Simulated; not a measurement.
# Si37PO30 (Si(001) and SiO2 superlattice with one silicon nucleus raised by one): the cost of one run

Method: DFT PBE, scalar-relativistic, plane waves, PAW, and further levels as typed in the inputs.

## 1. Starting point

The structure is triclinic, space group P1 (No. 1). The conventional cell has a = 7.680 Å, b = 7.680 Å, c = 19.781 Å, α = 90.10°, β = 100.53°, γ = 90.00°. Si (site symmetry 1) has 3 O at 1.63 to 1.65 Å as nearest neighbours. Si (site symmetry 1) has 3 O at 1.61 to 1.66 Å as nearest neighbours. Si (site symmetry 1) is surrounded by 2 O at 1.66 to 1.68 Å. Around Si (site symmetry 1) lie 2 O at 1.65 to 1.68 Å. Si (site symmetry 1) has 1 O at 1.69 Å as nearest neighbours. Si (site symmetry 1) is surrounded by 1 O at 1.68 Å. Si (site symmetry 1) is surrounded by 3 Si at 2.31 to 2.37 Å and 1 P at 2.34 Å. Si (site symmetry 1) has 4 Si at 2.35 to 2.47 Å as nearest neighbours. Only part of the 68 independent sites is listed.

The input asks for a charge of +1 e on the cell.

As a file:

```cif
data_structure
_symmetry_space_group_name_H-M 'P1'
_symmetry_Int_Tables_number 1
_cell_length_a 7.6800
_cell_length_b 7.6800
_cell_length_c 19.7814
_cell_angle_alpha 90.100
_cell_angle_beta 100.528
_cell_angle_gamma 90.000
_cell_volume 1147.11
loop_
_atom_site_label
_atom_site_type_symbol
_atom_site_symmetry_multiplicity
_atom_site_Wyckoff_symbol
_atom_site_fract_x
_atom_site_fract_y
_atom_site_fract_z
_atom_site_occupancy
Si1 Si 1 a 0.21263 0.32791 0.97490 1
Si2 Si 1 a 0.74619 0.17093 0.98028 1
Si3 Si 1 a 0.23698 0.72913 0.99421 1
Si4 Si 1 a 0.70975 0.78569 0.99189 1
Si5 Si 1 a 0.57465 0.25094 0.06136 1
Si6 Si 1 a 0.09626 0.24659 0.07265 1
Si7 Si 1 a 0.51674 0.74874 0.06781 1
Si8 Si 1 a 0.01298 0.76505 0.05949 1
P1 P 1 a 0.58234 0.49848 0.13464 1
Si9 Si 1 a 0.05865 0.50710 0.13052 1
Si10 Si 1 a 0.57002 0.00180 0.13475 1
Si11 Si 1 a 0.10448 0.99543 0.14166 1
Si12 Si 1 a 0.86076 0.50293 0.20846 1
Si13 Si 1 a 0.35175 0.49241 0.19890 1
Si14 Si 1 a 0.86283 0.00509 0.20072 1
Si15 Si 1 a 0.37726 0.98920 0.21478 1
Si16 Si 1 a 0.90259 0.76049 0.27483 1
Si17 Si 1 a 0.39413 0.72885 0.27736 1
Si18 Si 1 a 0.88390 0.24541 0.27528 1
Si19 Si 1 a 0.39721 0.25460 0.27592 1
Si20 Si 1 a 0.18169 0.74652 0.35196 1
Si21 Si 1 a 0.67976 0.74621 0.34082 1
Si22 Si 1 a 0.17065 0.24790 0.33952 1
Si23 Si 1 a 0.67772 0.25204 0.35250 1
Si24 Si 1 a 0.25341 0.01256 0.41351 1
Si25 Si 1 a 0.66400 0.98503 0.41351 1
Si26 Si 1 a 0.16531 0.48247 0.41436 1
Si27 Si 1 a 0.75857 0.51387 0.41598 1
O1 O 1 a 0.42220 0.27598 0.98903 1
O2 O 1 a 0.94366 0.12823 0.02044 1
Si28 Si 1 a 0.16905 0.01885 0.87749 1
Si29 Si 1 a 0.67806 0.48686 0.87837 1
Si30 Si 1 a 0.38482 0.24761 0.78917 1
Si31 Si 1 a 0.88565 0.74813 0.79220 1
Si32 Si 1 a 0.09312 0.49913 0.70282 1
Si33 Si 1 a 0.59620 0.99797 0.70249 1
Si34 Si 1 a 0.30277 0.74860 0.61466 1
Si35 Si 1 a 0.80385 0.24824 0.61458 1
Si36 Si 1 a 0.01251 0.99936 0.52669 1
Si37 Si 1 a 0.51373 0.49798 0.52709 1
O3 O 1 a 0.31270 0.08436 0.83073 1
O4 O 1 a 0.99931 0.90858 0.83538 1
O5 O 1 a 0.80997 0.58801 0.83457 1
O6 O 1 a 0.49506 0.41033 0.83197 1
O7 O 1 a 0.20977 0.34262 0.74510 1
O8 O 1 a 0.52087 0.15413 0.74565 1
O9 O 1 a 0.71250 0.84486 0.74735 1
O10 O 1 a 0.01909 0.65102 0.74845 1
O11 O 1 a 0.22596 0.59656 0.65888 1
O12 O 1 a 0.91730 0.40466 0.65838 1
O13 O 1 a 0.73047 0.09251 0.65823 1
O14 O 1 a 0.42101 0.90218 0.65829 1
O15 O 1 a 0.12169 0.84121 0.57161 1
O16 O 1 a 0.44356 0.65434 0.57209 1
O17 O 1 a 0.62142 0.33853 0.57164 1
O18 O 1 a 0.94682 0.15775 0.57199 1
O19 O 1 a 0.11448 0.20352 0.91089 1
O20 O 1 a 0.25829 0.88308 0.93779 1
O21 O 1 a 0.64290 0.63174 0.93467 1
O22 O 1 a 0.76450 0.31471 0.92065 1
O23 O 1 a 0.19493 0.53653 0.95422 1
O24 O 1 a 0.67849 0.97610 0.95012 1
O25 O 1 a 0.15111 0.06318 0.47787 1
O26 O 1 a 0.82748 0.93577 0.47789 1
O27 O 1 a 0.47220 0.99984 0.44199 1
O28 O 1 a 0.65462 0.56576 0.47982 1
O29 O 1 a 0.33187 0.43204 0.47709 1
O30 O 1 a 0.97651 0.49557 0.44506 1
```

## 2. Single point: Si37PO30 interface cell, no spin, charge +1

input.yaml

```yaml
crystal:
  lattice:
    - [7.67999694, 3.523e-05, 0.00685155]
    - [3.523e-05, 7.6795939, -0.07897777]
    - [0.01731342, -3.86552167, 19.48918547]
  atoms:
    - { symbol: Si, position: [0.32791034, 0.23773037, 0.02509988] }
    - { symbol: Si, position: [0.17093296, 0.76591163, 0.01972326] }
    - { symbol: Si, position: [0.7291293, 0.24277068, 0.00579209] }
    - { symbol: Si, position: [0.7856863, 0.71785357, 0.00810658] }
    - { symbol: Si, position: [0.25093781, 0.51328966, 0.93863909] }
    - { symbol: Si, position: [0.24658744, 0.02360598, 0.92735089] }
    - { symbol: Si, position: [0.74873961, 0.44893645, 0.93219154] }
    - { symbol: Si, position: [0.76504806, 0.95348531, 0.94050564] }
    - { symbol: P, position: [0.49847593, 0.44770386, 0.86536053] }
    - { symbol: Si, position: [0.50710086, 0.92812827, 0.86947878] }
    - { symbol: Si, position: [0.00179745, 0.43527571, 0.86525168] }
    - { symbol: Si, position: [0.99543312, 0.96281226, 0.85833719] }
    - { symbol: Si, position: [0.50292866, 0.65230391, 0.79153905] }
    - { symbol: Si, position: [0.49241346, 0.15285229, 0.80109834] }
    - { symbol: Si, position: [0.00509205, 0.66210466, 0.79927783] }
    - { symbol: Si, position: [0.98920013, 0.16248278, 0.78522289] }
    - { symbol: Si, position: [0.76048558, 0.62775249, 0.72516553] }
    - { symbol: Si, position: [0.72885228, 0.11676508, 0.72263813] }
    - { symbol: Si, position: [0.24541196, 0.60861492, 0.72471527] }
    - { symbol: Si, position: [0.25459637, 0.12129129, 0.72408246] }
    - { symbol: Si, position: [0.74652242, 0.82972878, 0.64803529] }
    - { symbol: Si, position: [0.74620615, 0.338942, 0.65918038] }
    - { symbol: Si, position: [0.24790076, 0.83112613, 0.66047952] }
    - { symbol: Si, position: [0.25204281, 0.32522138, 0.64749858] }
    - { symbol: Si, position: [0.0125601, 0.83990461, 0.58649046] }
    - { symbol: Si, position: [0.98503162, 0.2504935, 0.58649283] }
    - { symbol: Si, position: [0.48246938, 0.75094927, 0.58564343] }
    - { symbol: Si, position: [0.51387183, 0.3425979, 0.58402376] }
    - { symbol: O, position: [0.27597617, 0.4331614, 0.01096529] }
    - { symbol: O, position: [0.12823497, 0.92321212, 0.97955602] }
    - { symbol: Si, position: [0.01885018, 0.2915567, 0.1225097] }
    - { symbol: Si, position: [0.4868627, 0.79969696, 0.12163252] }
    - { symbol: Si, position: [0.2476097, 0.59564915, 0.21082895] }
    - { symbol: Si, position: [0.74813421, 0.09344488, 0.20779649] }
    - { symbol: Si, position: [0.49913379, 0.39030457, 0.29718058] }
    - { symbol: Si, position: [0.99797284, 0.89371484, 0.29751119] }
    - { symbol: Si, position: [0.74859806, 0.68810797, 0.38533941] }
    - { symbol: Si, position: [0.24824353, 0.18926188, 0.38541566] }
    - { symbol: Si, position: [0.99936152, 0.48582375, 0.47331427] }
    - { symbol: Si, position: [0.49798329, 0.98664069, 0.47291067] }
    - { symbol: O, position: [0.0843556, 0.48196735, 0.16926785] }
    - { symbol: O, position: [0.90858166, 0.16392674, 0.16461992] }
    - { symbol: O, position: [0.5880144, 0.97540372, 0.16542902] }
    - { symbol: O, position: [0.41033219, 0.66309062, 0.16803043] }
    - { symbol: O, position: [0.34262355, 0.46466946, 0.25489809] }
    - { symbol: O, position: [0.15413421, 0.77521978, 0.25434967] }
    - { symbol: O, position: [0.84485754, 0.96514975, 0.25265131] }
    - { symbol: O, position: [0.65102368, 0.27063939, 0.25155111] }
    - { symbol: O, position: [0.59656216, 0.56708391, 0.34112271] }
    - { symbol: O, position: [0.40465929, 0.25892164, 0.34162478] }
    - { symbol: O, position: [0.09251262, 0.07223717, 0.34177131] }
    - { symbol: O, position: [0.90218128, 0.76271913, 0.34171259] }
    - { symbol: O, position: [0.84120589, 0.55007458, 0.42838656] }
    - { symbol: O, position: [0.65434191, 0.87147859, 0.42791416] }
    - { symbol: O, position: [0.33853478, 0.0497878, 0.42836424] }
    - { symbol: O, position: [0.15775298, 0.37482621, 0.42800766] }
    - { symbol: O, position: [0.20351683, 0.20358575, 0.08910763] }
    - { symbol: O, position: [0.88307679, 0.32049939, 0.06221132] }
    - { symbol: O, position: [0.63173705, 0.70822399, 0.06532649] }
    - { symbol: O, position: [0.31471222, 0.84385036, 0.07934891] }
    - { symbol: O, position: [0.53652739, 0.24071432, 0.04578072] }
    - { symbol: O, position: [0.97609774, 0.72836835, 0.04987736] }
    - { symbol: O, position: [0.06317642, 0.67323251, 0.52212503] }
    - { symbol: O, position: [0.93577478, 0.3495961, 0.52211379] }
    - { symbol: O, position: [0.9998354, 0.03020313, 0.55800789] }
    - { symbol: O, position: [0.56576276, 0.17480441, 0.52018493] }
    - { symbol: O, position: [0.43204394, 0.85478044, 0.52290867] }
    - { symbol: O, position: [0.49556578, 0.53144814, 0.55494105] }
total_charge: 1
scf:
  occupations: { method: gaussian, width: 0.02 }
output:
  forces: true
  stress: false
  eigenvalues: true
kpoints:
  mp_grid: { grid: [2, 2, 1] }
hamiltonian:
  xc: pbe
```

On the command line:

```sh
> dft run input.yaml --threads 8 --pin off --max-ram 32768MiB --backend cpu --events-out ev --progress --plain --runs-dir out
```

**Question.** How long does this run take on 8 threads of Arm Neoverse V1, shared host, and how much memory does it need?

About 17 s, with a peak of 5.1 GiB.
